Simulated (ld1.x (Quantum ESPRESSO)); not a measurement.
# Copper: generating and testing an ultrasoft potential

Task: generate the file, and judge it by its errors in other configurations, its logarithmic derivatives, its ghosts and its cutoff.

Program: ld1.x (Quantum ESPRESSO) 7.5. Reference atom: PBE, scalar-relativistic, spherical and spin-unpolarised. All values are calculated.

## Step 1: Starting point

Typed settings, in words:

```
element                 : copper (Cu, Z = 29)
type                    : ultrasoft
frozen core             : [Ne]
valence charge          : 19
reference configuration : 3s2 3p6 3d10 4s1 4p0
partial waves           : 3s (bound): rcut 0.95, rcutus 1.05 bohr; 4s (bound): rcut 0.95, rcutus 1.05 bohr; 3p (bound): rcut 1.15, rcutus 1.50 bohr; 4p (bound, empty): rcut 1.15, rcutus 1.50 bohr; 3d (bound): rcut 0.70, rcutus 0.80 bohr; 3d channel at 0.3 Ry: rcut 0.70, rcutus 0.80 bohr
local potential         : all-electron potential smoothed inside 0.85 bohr (lloc = -1)
core correction         : Bessel-smoothed model core inside 0.60 bohr
augmentation charge     : built from norm-conserving waves at rcut, not smoothed further
```

The nodes and maxima of the atom's own shells, from an earlier all-electron run, set the scale for the radii.

All-electron outer shells of the reference configuration (PBE, scalar-relativistic, ld1.x):

```
shell  level (eV)  outermost node (bohr)  outermost maximum (bohr)
   2s    -1062.47                   0.07                      0.20
   2p     -916.98                      –                      0.16
   3s     -114.70                   0.29                      0.61
   3p      -72.14                   0.26                      0.62
   3d       -5.04                      –                      0.60
   4s       -4.61                   0.89                      2.27
   4p       -0.70                   0.97                      3.65
```

## Step 2: The generation run

The input, Cu.in:

```
 &input
   title='Cu', zed=29., rel=1, dft='PBE', iswitch=3,
   config='[Ar] 3d10 4s1 4p0',
   nld=3, rlderiv=1.65, eminld=-10.0, emaxld=5.0, deld=0.04
 /
 &inputp
   pseudotype=3, tm=.true., lloc=-1, rcloc=0.85,
   nlcc=.true., new_core_ps=.true., rcore=0.60,
   file_pseudopw='Cu.UPF', file_wfcaegen='ae.wfc', file_wfcncgen='nc.wfc', file_beta='beta', file_chi='chi', file_wfcusgen='us.wfc'
 /
6
3S  1  0   2.00   0.00  0.95  1.05  0.0
4S  2  0   1.00   0.00  0.95  1.05  0.0
3P  2  1   6.00   0.00  1.15  1.50  0.0
4P  3  1   0.00   0.00  1.15  1.50  0.0
3D  3  2  10.00   0.00  0.70  0.80  0.0
3D  3  2   0.00   0.30  0.70  0.80  0.0
 &test
   configts(1)='3s2 3p6 3d10 4s1 4p0'
 /
```

Command:

```
$ ld1.x < Cu.in > Cu.out
```

Output in Cu.out (without the banner and most projector matrices):

```text
     Program LD1 v.7.5
     --------------------------- All-electron run ----------------------------

     Cu
     scalar relativistic calculation

     atomic number is 29.00
     dft =PBE   lsd =0 sic =0 latt =0  beta=0.20 tr2=1.0E-14
     Exchange-correlation= PBE
                           (   1   4   3   4   0   0   0)
     mesh =1199 r(mesh) = 100.25372 a.u. xmin = -7.00 dx = 0.01250
     1 Ry =  13.60569312 eV, c = 137.03599908

     n l     nl                  e(Ry)          e(Ha)          e(eV)
     1 0     1S 1( 2.00)      -650.5489      -325.2745     -8851.1694
     2 0     2S 1( 2.00)       -78.0904       -39.0452     -1062.4738
     2 1     2P 1( 6.00)       -67.3965       -33.6983      -916.9763
     3 0     3S 1( 2.00)        -8.4305        -4.2153      -114.7030
     3 1     3P 1( 6.00)        -5.3024        -2.6512       -72.1430
     3 2     3D 1(10.00)        -0.3703        -0.1851        -5.0378
     4 0     4S 1( 1.00)        -0.3388        -0.1694        -4.6093
     4 1     4P 1( 0.00)        -0.0512        -0.0256        -0.6967

     final scf error:  5.3E-15 reached in  32 iterations

     Etot =   -3309.701531 Ry,   -1654.850765 Ha,  -45030.783357 eV

     Ekin =    3358.932341 Ry,    1679.466170 Ha,   45700.602648 eV
     Encl =   -7969.314771 Ry,   -3984.657386 Ha, -108428.051175 eV
     Eh   =    1435.751702 Ry,     717.875851 Ha,   19534.397054 eV
     Exc  =    -135.070802 Ry,     -67.535401 Ha,   -1837.731883 eV

     normalization and overlap integrals

     s(1S/1S) =  1.000000  <r> =   0.0521  <r2> =    0.0037  r(max) =   0.0341
     s(2S/2S) =  1.000000  <r> =   0.2352  <r2> =    0.0653  r(max) =   0.1960
     s(2P/2P) =  1.000000  <r> =   0.2064  <r2> =    0.0523  r(max) =   0.1585
     s(3S/3S) =  1.000000  <r> =   0.7119  <r2> =    0.5863  r(max) =   0.6112
     s(3P/3P) =  1.000000  <r> =   0.7494  <r2> =    0.6650  r(max) =   0.6189
     s(3D/3D) =  1.000000  <r> =   1.0474  <r2> =    1.5756  r(max) =   0.6036
     s(4S/4S) =  1.000000  <r> =   2.9362  <r2> =   10.2155  r(max) =   2.2710
     s(4P/4P) =  1.000000  <r> =   5.1791  <r2> =   33.4210  r(max) =   3.6517

     ------------------------ End of All-electron run ------------------------

     --------------------- Generating US pseudopotential ---------------------

      Generating local potential from pseudized AE potential:
      Matching radius rcloc =   0.8500

      Local pseudo, rcloc= 0.846 Estimated cut-off energy=    34.88 Ry

      Computing core charge for nlcc:

       r > 0.60 : true rho core
      Core charge pseudized with two Bessel functions
      Integrated core pseudo-charge :   1.19

      Wfc   3S  rcut= 0.959  Using Troullier-Martins method
      Wfc-us  3S rcutus= 1.059  Estimated cut-off energy=    46.91 Ry

      Wfc   4S  rcut= 0.959  Using Troullier-Martins method
      Wfc-us  4S rcutus= 1.059  Estimated cut-off energy=    91.67 Ry

      Wfc   3P  rcut= 1.142  Using Troullier-Martins method
      Wfc-us  3P rcutus= 1.503  Estimated cut-off energy=    38.31 Ry

      Wfc   4P  rcut= 1.142  Using Troullier-Martins method
      Wfc-us  4P rcutus= 1.503  Estimated cut-off energy=    72.61 Ry

      Wfc   3D  rcut= 0.693  Using Troullier-Martins method
      Wfc-us  3D rcutus= 0.805  Estimated cut-off energy=   174.21 Ry

      Wfc   3D  rcut= 0.693  Using Troullier-Martins method
      Wfc-us  3D rcutus= 0.805  Estimated cut-off energy=   176.33 Ry

     ------------------- End of pseudopotential generation -------------------

     [... the all-electron block is printed once more ...]


     Computing logarithmic derivative in   1.65115
     Computing logarithmic derivative in   1.65115
     Computing the partial wave expansion
     R is outside the sphere for l=    0 j= 0.00
     R is outside the sphere for l=    0 j= 0.00
     R is outside the sphere for l=    1 j= 0.00
     R is outside the sphere for l=    1 j= 0.00
     R is outside the sphere for l=    2 j= 0.00
     R is outside the sphere for l=    2 j= 0.00

     ---------------------- Testing the pseudopotential ----------------------

     Cu
     scalar relativistic calculation

     atomic number is 29.00   valence charge is 19.00
     dft =PBE   lsd =0 sic =0 latt =0  beta=0.20 tr2=1.0E-14
     mesh =1199 r(mesh) = 100.25372 xmin = -7.00 dx = 0.01250

     n l     nl             e AE (Ry)        e PS (Ry)    De AE-PS (Ry)
     1 0     3S   1( 2.00)       -8.43051       -8.49555        0.06504  !
     2 1     3P   1( 6.00)       -5.30241       -5.36620        0.06379  !
     3 2     3D   1(10.00)       -0.37027       -0.43296        0.06269  !
     2 0     4S   1( 1.00)       -0.33878       -0.26894       -0.06984  !
     3 1     4P   1( 0.00)       -0.05121       -0.05254        0.00134

     eps = 4.2E-15  iter = 22

     Etot =   -3309.701531 Ry,   -1654.850765 Ha,  -45030.783357 eV
     Etotps =  -397.667861 Ry,    -198.833930 Ha,   -5410.546881 eV

     Ekin =     157.634475 Ry,      78.817237 Ha,    2144.726287 eV
     Encl =    -931.970282 Ry,    -465.985141 Ha,  -12680.101651 eV
     Ehrt =     351.739491 Ry,     175.869746 Ha,    4785.659579 eV
     Ecxc =     -42.419970 Ry,     -21.209985 Ha,    -577.153096 eV
     (Ecc =      -2.882141 Ry,      -1.441070 Ha,     -39.213522 eV)
     Epseu=      67.348425 Ry,      33.674212 Ha,     916.322001 eV

     ---------------------- End of pseudopotential test ----------------------
```

Wall time 2.3 s (1 thread of Neoverse-V1, shared host). (Generation and the later configuration tests together.)

All-electron and pseudo partial waves u(r) = r·R(r), from the program's wave files:

| r (bohr) | 4s AE | 4s PS |
| --- | --- | --- |
| 0.075 | 0.0224 | -0.1189 |
| 0.150 | 0.1510 | -0.2256 |
| 0.225 | 0.0951 | -0.3098 |
| 0.300 | -0.0347 | -0.3644 |
| 0.375 | -0.1531 | -0.3867 |
| 0.450 | -0.2270 | -0.3777 |
| 0.525 | -0.2523 | -0.3421 |
| 0.600 | -0.2375 | -0.2863 |
| 0.675 | -0.1943 | -0.2176 |
| 0.750 | -0.1331 | -0.1421 |
| 0.825 | -0.0623 | -0.0646 |
| 0.900 | 0.0121 | 0.0120 |
| 0.975 | 0.0861 | 0.0862 |
| 1.050 | 0.1571 | 0.1571 |
| 1.125 | 0.2235 | 0.2235 |
| 1.200 | 0.2844 | 0.2844 |
| 1.275 | 0.3394 | 0.3394 |
| 1.350 | 0.3885 | 0.3885 |
| 1.425 | 0.4318 | 0.4318 |
| 1.500 | 0.4695 | 0.4695 |
| 1.575 | 0.5021 | 0.5021 |
| 1.650 | 0.5298 | 0.5298 |
| 1.725 | 0.5532 | 0.5532 |
| 1.800 | 0.5723 | 0.5723 |
| 1.875 | 0.5878 | 0.5878 |
| 1.950 | 0.5999 | 0.5999 |

[end of part 1 of 2]
